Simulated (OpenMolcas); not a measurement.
# AlSiH5O2 (SMILES O[SiH2][O][AlH2]): a chain of runs, part 2 of 4

OpenMolcas 26.06. Earlier steps stand in the parts before.

### 4 An energy scan at CASPT2(2,2)/ANO-RCC-VDZP (DKH2, RICD fitting, ipea shift 0.25 Eh, pt2 variant SS) (run 3)

The input, step3.inp:

```
>>> COPY $CurrDir/step2.RasOrb $Project.RasOrb
>>> ForEach K in (1, 2, 3, 4, 5, 6, 7, 8, 9)

&gateway
 coord = $CurrDir/point$K.xyz
 basis = ANO-RCC-VDZP
 group = NoSym
 ricd

&seward

&rasscf
 fileorb = $Project.RasOrb
 spin = 1
 nactel = 2 0 0
 inactive = 23
 ras2 = 2
 orblisting = Nothing
 orbappear = Compact

&caspt2
 imaginary = 0.2
 frozen = 12
>>> EndDo
```

The run is started by

```sh
$ export MOLCAS_MEM=1860
$ pymolcas step3.inp > step3.log
```

What it wrote:

```text
--- Start Module: gateway ---

                                              &GATEWAY

                       available to each process: 1.9 GB of memory, 1 thread

++    Symmetry information:
      ---------------------

                    Character Table for C1

                             E
                    a        1  x, y, xy, Rz, z, xz, Ry, yz, Rx, I
--

++    Basis set information:
      ----------------------

      Basis set label: O.ANO-RCC...3S2P1D.

      Electronic valence basis set:
      ------------------
      Associated Effective Charge   8.000000 au
      Associated Actual Charge      8.000000 au
      Nuclear Model: Point charge

      Shell  nPrim  nBasis  Cartesian Spherical Contaminant
         s      14       3        X
         p       9       2        X
         d       4       1                 X

      Basis set label: SI.ANO-RCC...4S3P1D.

      Electronic valence basis set:
      ------------------
      Associated Effective Charge  14.000000 au
      Associated Actual Charge     14.000000 au
      Nuclear Model: Point charge

      Shell  nPrim  nBasis  Cartesian Spherical Contaminant
         s      17       4        X
         p      12       3        X
         d       5       1                 X

      Basis set label: O.ANO-RCC...3S2P1D.

      Electronic valence basis set:
      ------------------
      Associated Effective Charge   8.000000 au
      Associated Actual Charge      8.000000 au
      Nuclear Model: Point charge

      Shell  nPrim  nBasis  Cartesian Spherical Contaminant
         s      14       3        X
         p       9       2        X
         d       4       1                 X

      Basis set label: AL.ANO-RCC...4S3P1D.

      Electronic valence basis set:
      ------------------
      Associated Effective Charge  13.000000 au
      Associated Actual Charge     13.000000 au
      Nuclear Model: Point charge

      Shell  nPrim  nBasis  Cartesian Spherical Contaminant
         s      17       4        X
         p      12       3        X
         d       5       1                 X

      Basis set label: H.ANO-RCC...2S1P.

      Electronic valence basis set:
      ------------------
      Associated Effective Charge   1.000000 au
      Associated Actual Charge      1.000000 au
      Nuclear Model: Point charge

      Shell  nPrim  nBasis  Cartesian Spherical Contaminant
         s       8       2        X
         p       4       1        X
--

++    Molecular structure info:
      -------------------------

                    ************************************************
                    **** Cartesian Coordinates / bohr, angstrom ****
                    ************************************************

     Center  Label                x              y              z                     x              y              z
        1      O1              -1.681153       3.433719      -1.680862             -0.889628       1.817046      -0.889474
        2      SI2              0.148291       2.238090       0.520858              0.078472       1.184346       0.275626
        3      O3               0.295311      -0.814952       0.390089              0.156272      -0.431254       0.206426
[... 5 lines of this table left out ...]
        9      H9               2.968896      -5.372404       0.593612              1.571072      -2.842954       0.314126

                    ***************************************
                    *    InterNuclear Distances / bohr    *
                    ***************************************

               1 O1            2 SI2           3 O3            4 AL4           5 H5            6 H6
    1 O1       0.000000
    2 SI2      3.102252        0.000000
    3 O3       5.123130        3.059375        0.000000
    4 AL4      7.847504        6.230543        3.180833        0.000000
[... 4 lines of this table left out ...]
    9 H9      10.214891        8.116694        5.287707        2.983098       10.843364        8.741723

               7 H7            8 H8            9 H9
    7 H7       0.000000
    8 H8       9.347741        0.000000
    9 H9       9.457128        5.270984        0.000000

                    *******************************************
                    *    InterNuclear Distances / angstrom    *
                    *******************************************

               1 O1            2 SI2           3 O3            4 AL4           5 H5            6 H6
    1 O1       0.000000
    2 SI2      1.641641        0.000000
    3 O3       2.711043        1.618952        0.000000
    4 AL4      4.152720        3.297061        1.683224        0.000000
[... 4 lines of this table left out ...]
    9 H9       5.405488        4.295170        2.798134        1.578587        5.738061        4.625920

               7 H7            8 H8            9 H9
    7 H7       0.000000
    8 H8       4.946612        0.000000
    9 H9       5.004497        2.789285        0.000000

                    **************************************
                    *    Valence Bond Angles / degree    *
                    **************************************
                          Atom centers                 Phi
                      6 H6       2 SI2      7 H7       111.81
                      8 H8       4 AL4      9 H9       124.06
--

            Nuclear Potential Energy            210.04739338 au

--- Stop Module: gateway /rc=_RC_ALL_IS_WELL_ ---

--- Start Module: seward ---

                                              &SEWARD

                       available to each process: 1.9 GB of memory, 1 thread

[... 132 lines left out ...]
      Convergence after 13 iterations
[... 12 lines left out ...]
      conf/sym  11     Coeff  Weight
[... 14 lines left out ...]
      RASSCF energy for state  1                   -684.84855866
[... 42 lines left out ...]
      Dipole Moment (debye):
[... 115 lines left out ...]
      Imaginary shift                            0.20
[... 49 lines left out ...]
      Total energy:            -685.3794217254
[... 300 lines left out ...]
                                         RASSCF iterations: Energy and convergence statistics
[... 21 lines left out ...]
      energy=    -684.860987
[... 11 lines left out ...]
++    Final optimization conditions:
[... 17 lines left out ...]
      Von Neumann Entropy (Root   1) =  0.07461
[... 102 lines left out ...]
 ###    WARNING: User changed nr of frozen orbitals.                         ###
[... 89 lines left out ...]
      Reference energy:        -684.8609869896
[... 236 lines left out ...]
      Nuclear repulsion energy =  208.85550465
[... 89 lines left out ...]
      printout of CI-coefficients larger than  0.05 for root  1
[... 9 lines left out ...]
      *                                                    Final results                                                     *
[... 19 lines left out ...]
::    RASSCF root number  1 Total energy:   -684.85439894
[... 91 lines left out ...]
      Spin density orbitals for root   1 are written to the SPDORB.1 file
[... 99 lines left out ...]
  FINAL CASPT2 RESULT:
[... 26 lines left out ...]
::    CASPT2 Root  1     Total energy:   -685.38692957
[... 298 lines left out ...]
      Note: transformation to natural orbitals
[... 8 lines left out ...]
      Natural orbitals and occupation numbers for root  1
[... 20 lines left out ...]
      Final state energy(ies):
[... 93 lines left out ...]
      Natural orbitals for root   1 are written to the RASORB.1 file
[... 72 lines left out ...]
 Compute H0 matrices for state    1
[... 34 lines left out ...]
      Reference weight:           0.85363
[... 309 lines left out ...]
      Convergence after 14 iterations
[... 12 lines left out ...]
      conf/sym  11     Coeff  Weight
[... 14 lines left out ...]
      RASSCF energy for state  1                   -684.78881020
[... 42 lines left out ...]
      Dipole Moment (debye):
[... 115 lines left out ...]
      Imaginary shift                            0.20
[... 50 lines left out ...]
      Total energy:            -685.3185745809
[... 301 lines left out ...]
                                         RASSCF iterations: Energy and convergence statistics
[... 21 lines left out ...]
      energy=    -684.746687
[... 11 lines left out ...]
++    Final optimization conditions:
[... 17 lines left out ...]
      Von Neumann Entropy (Root   1) =  0.45083
[... 102 lines left out ...]
 ###    WARNING: User changed nr of frozen orbitals.                         ###
[... 87 lines left out ...]
      Reference energy:        -684.7466874905
[... 236 lines left out ...]
      Nuclear repulsion energy =  205.91137943
[... 89 lines left out ...]
      printout of CI-coefficients larger than  0.05 for root  1
[... 9 lines left out ...]
      *                                                    Final results                                                     *
[... 19 lines left out ...]
::    RASSCF root number  1 Total energy:   -684.71575986
[... 91 lines left out ...]
      Spin density orbitals for root   1 are written to the SPDORB.1 file
[... 97 lines left out ...]
  FINAL CASPT2 RESULT:
[... 25 lines left out ...]
::    CASPT2 Root  1     Total energy:   -685.23218779
[... 298 lines left out ...]
      Note: transformation to natural orbitals
[... 8 lines left out ...]
      Natural orbitals and occupation numbers for root  1
[... 20 lines left out ...]
      Final state energy(ies):
[... 93 lines left out ...]
      Natural orbitals for root   1 are written to the RASORB.1 file
[... 72 lines left out ...]
 Compute H0 matrices for state    1
[... 32 lines left out ...]
      Reference weight:           0.85764
[... 309 lines left out ...]
      Convergence after 17 iterations
[... 12 lines left out ...]
      conf/sym  11     Coeff  Weight
[... 14 lines left out ...]
      RASSCF energy for state  1                   -684.69366305
[... 42 lines left out ...]
      Dipole Moment (debye):
[... 31 lines left out ...]
++    Natural Bond Order analysis
      ---------------------------
      Based on LoProp computed density
      -------------------------------------------------------------------------------------
      Atom A       Atom B       Bond Order | Atom A       Atom B       Bond Order
        SI2          H6             0.780  |   AL4          H8             0.790
        SI2          H7             0.782  |   AL4          H9             0.787
      -------------------------------------------------------------------------------------
      NBO located      6.276 electrons involved in    4 bonds.
      NBO located      0.999 non-bonded electrons on atom O1
      NBO located      0.928 non-bonded electrons on atom SI2
      NBO located      0.986 non-bonded electrons on atom SI2
      NBO located      1.000 non-bonded electrons on atom SI2
      NBO located      0.998 non-bonded electrons on atom SI2
      NBO located      0.997 non-bonded electrons on atom SI2
      NBO located      1.000 non-bonded electrons on atom O3
      NBO located      0.980 non-bonded electrons on atom O3
      NBO located      0.980 non-bonded electrons on atom O3
      NBO located      0.947 non-bonded electrons on atom AL4
      NBO located      0.996 non-bonded electrons on atom AL4
      NBO located      1.000 non-bonded electrons on atom AL4
      NBO located      0.999 non-bonded electrons on atom AL4
      NBO located      0.986 non-bonded electrons on atom AL4
      The remaining    6.390 electrons are to be considered as diffuse
--

--

      Average orbitals are written to the RASORB file
      Natural orbitals for root   1 are written to the RASORB.1 file
      Spin density orbitals for root   1 are written to the SPDORB.1 file

--- Stop Module: rasscf /rc=_RC_ALL_IS_WELL_ ---
--- Module rasscf spent 2 seconds ---

--- Start Module: caspt2 ---

                                              &CASPT2

                       available to each process: 1.9 GB of memory, 1 thread

 ###############################################################################
 ###    WARNING: User changed nr of frozen orbitals.                         ###
 ###############################################################################

++    Wave function specifications:
      -----------------------------

      Number of closed shell electrons          22
      Number of electrons in active shells       2
      Max number of holes in RAS1 space          0
      Max number of electrons in RAS3 space      0
      Number of inactive orbitals               11
      Number of active orbitals                  2
      Number of secondary orbitals              64
      Spin quantum number                      0.0
      State symmetry                             1
      Number of CSFs                             3
      Number of CASSCF root(s) available         1
      CASPT2 state passed to geometry opt.       1
      A file JOBMIX will be created
      This is a CASSCF or RASSCF reference function
--

++    Orbital specifications:
      -----------------------

      Symmetry species                           1
                                                 a
      Frozen orbitals                           12
      Inactive orbitals                         11
      Active orbitals                            2
      Secondary orbitals                        64
      Deleted orbitals                           0
      Number of basis functions                 89
--

++    CASPT2 specifications:
      ----------------------

      Type of calculation                        SS-CASPT2
      Fock operator                              state-specific
      IPEA shift                                 0.25
      Real shift                                 0.00
      Imaginary shift                            0.20
      The input orbitals will be transformed to quasi-canonical
--

--------------------------------------------------------------------------------
 Estimated memory requirements:
  POLY3 :                   250070
  RHS:                      548276
  SIGMA :                   524560
  PRPCTL:                        0
 Available workspace:    232485612

++ CASPT2 computation for group   1

********************************************************************************
 Multi-State initialization phase begins for group   1
--------------------------------------------------------------------------------
********************************************************************************
 Compute H0 matrices for state    1
--------------------------------------------------------------------------------
--------------------------------------------------------------------------------
 H0 matrices have been computed.

********************************************************************************
  CASPT2 EQUATION SOLUTION
--------------------------------------------------------------------------------

  Total nr of CASPT2 parameters:
   Before reduction:      368501
   After  reduction:      358872

 Variance of |WF0>:       1.8732885595

 The contributions to the second order correlation energy in atomic units.
-----------------------------------------------------------------------------------------------------------------------------
  IT.      VJTU        VJTI        ATVX        AIVX        VJAI        BVAT        BJAT        BJAI        TOTAL       RNORM
-----------------------------------------------------------------------------------------------------------------------------
   1     0.000000   -0.000041    0.000000   -0.009208   -0.012644   -0.000119   -0.042694   -0.438881   -0.503587    0.001719
   2     0.000000   -0.000042    0.000000   -0.009249   -0.012648   -0.000119   -0.042764   -0.438894   -0.503716    0.000302
   3     0.000000   -0.000042    0.000000   -0.009252   -0.012649   -0.000119   -0.042768   -0.438895   -0.503725    0.000060
   4     0.000000   -0.000042    0.000000   -0.009251   -0.012649   -0.000119   -0.042765   -0.438894   -0.503720    0.000005
-----------------------------------------------------------------------------------------------------------------------------

  FINAL CASPT2 RESULT:

      Reference energy:        -684.6936630456
      E2 (Non-variational):      -0.5037196808
      Shift correction:          -0.0026158523
      E2 (Variational):          -0.5063355331
      Total energy:            -685.1999985786
      Residual norm:              0.0000006577
      Reference weight:           0.85887

      Contributions to the CASPT2 correlation energy
      Active & Virtual Only:         -0.0001194027
      One Inactive Excited:          -0.0520156570
      Two Inactive Excited:          -0.4515846211

++ Denominators, etc.
--------------------------------------------------------------------------------------------------------------
 Report on small energy denominators, large coefficients, and large energy contributions.
CASE  SYMM ACTIVE-MIX  NON-ACTIVE INDICES          DENOMINATOR     RHS VALUE       COEFFICIENT     CONTRIBUTION
VJTU     1  Mu1.0001  In1.023                       0.26873412     -0.00000003     -0.00082019      0.00000000
--

   (Skipping property calculation,
    use PROP keyword to activate)
--

  Total CASPT2 energies:
::    CASPT2 Root  1     Total energy:   -685.19999858

  A NEW JOBIPH FILE NAMED 'JOBMIX' IS PREPARED.
********************************************************************************
--- Stop Module: caspt2 /rc=_RC_ALL_IS_WELL_ ---

>>> END FOREACH

.##################.
.# Happy landing! #.
.##################.

    Timing: Wall=50.14 User=45.67 System=4.25
```

Run time: 51 s. Hardware: 1 thread of Intel Xeon 6975P-C (Granite Rapids), shared host; peak memory 0.083 GiB.

The scan, from its lowest point:

```
H5–O1 (Å)  energy (kJ/mol)
    0.862             35.6
    0.958              0.0
    1.054             15.9
    1.197             82.9
    1.389            195.4
    1.628            320.6
    1.915            422.2
    2.299            483.8
    2.873            506.7
```

[end of part 2 of 4]
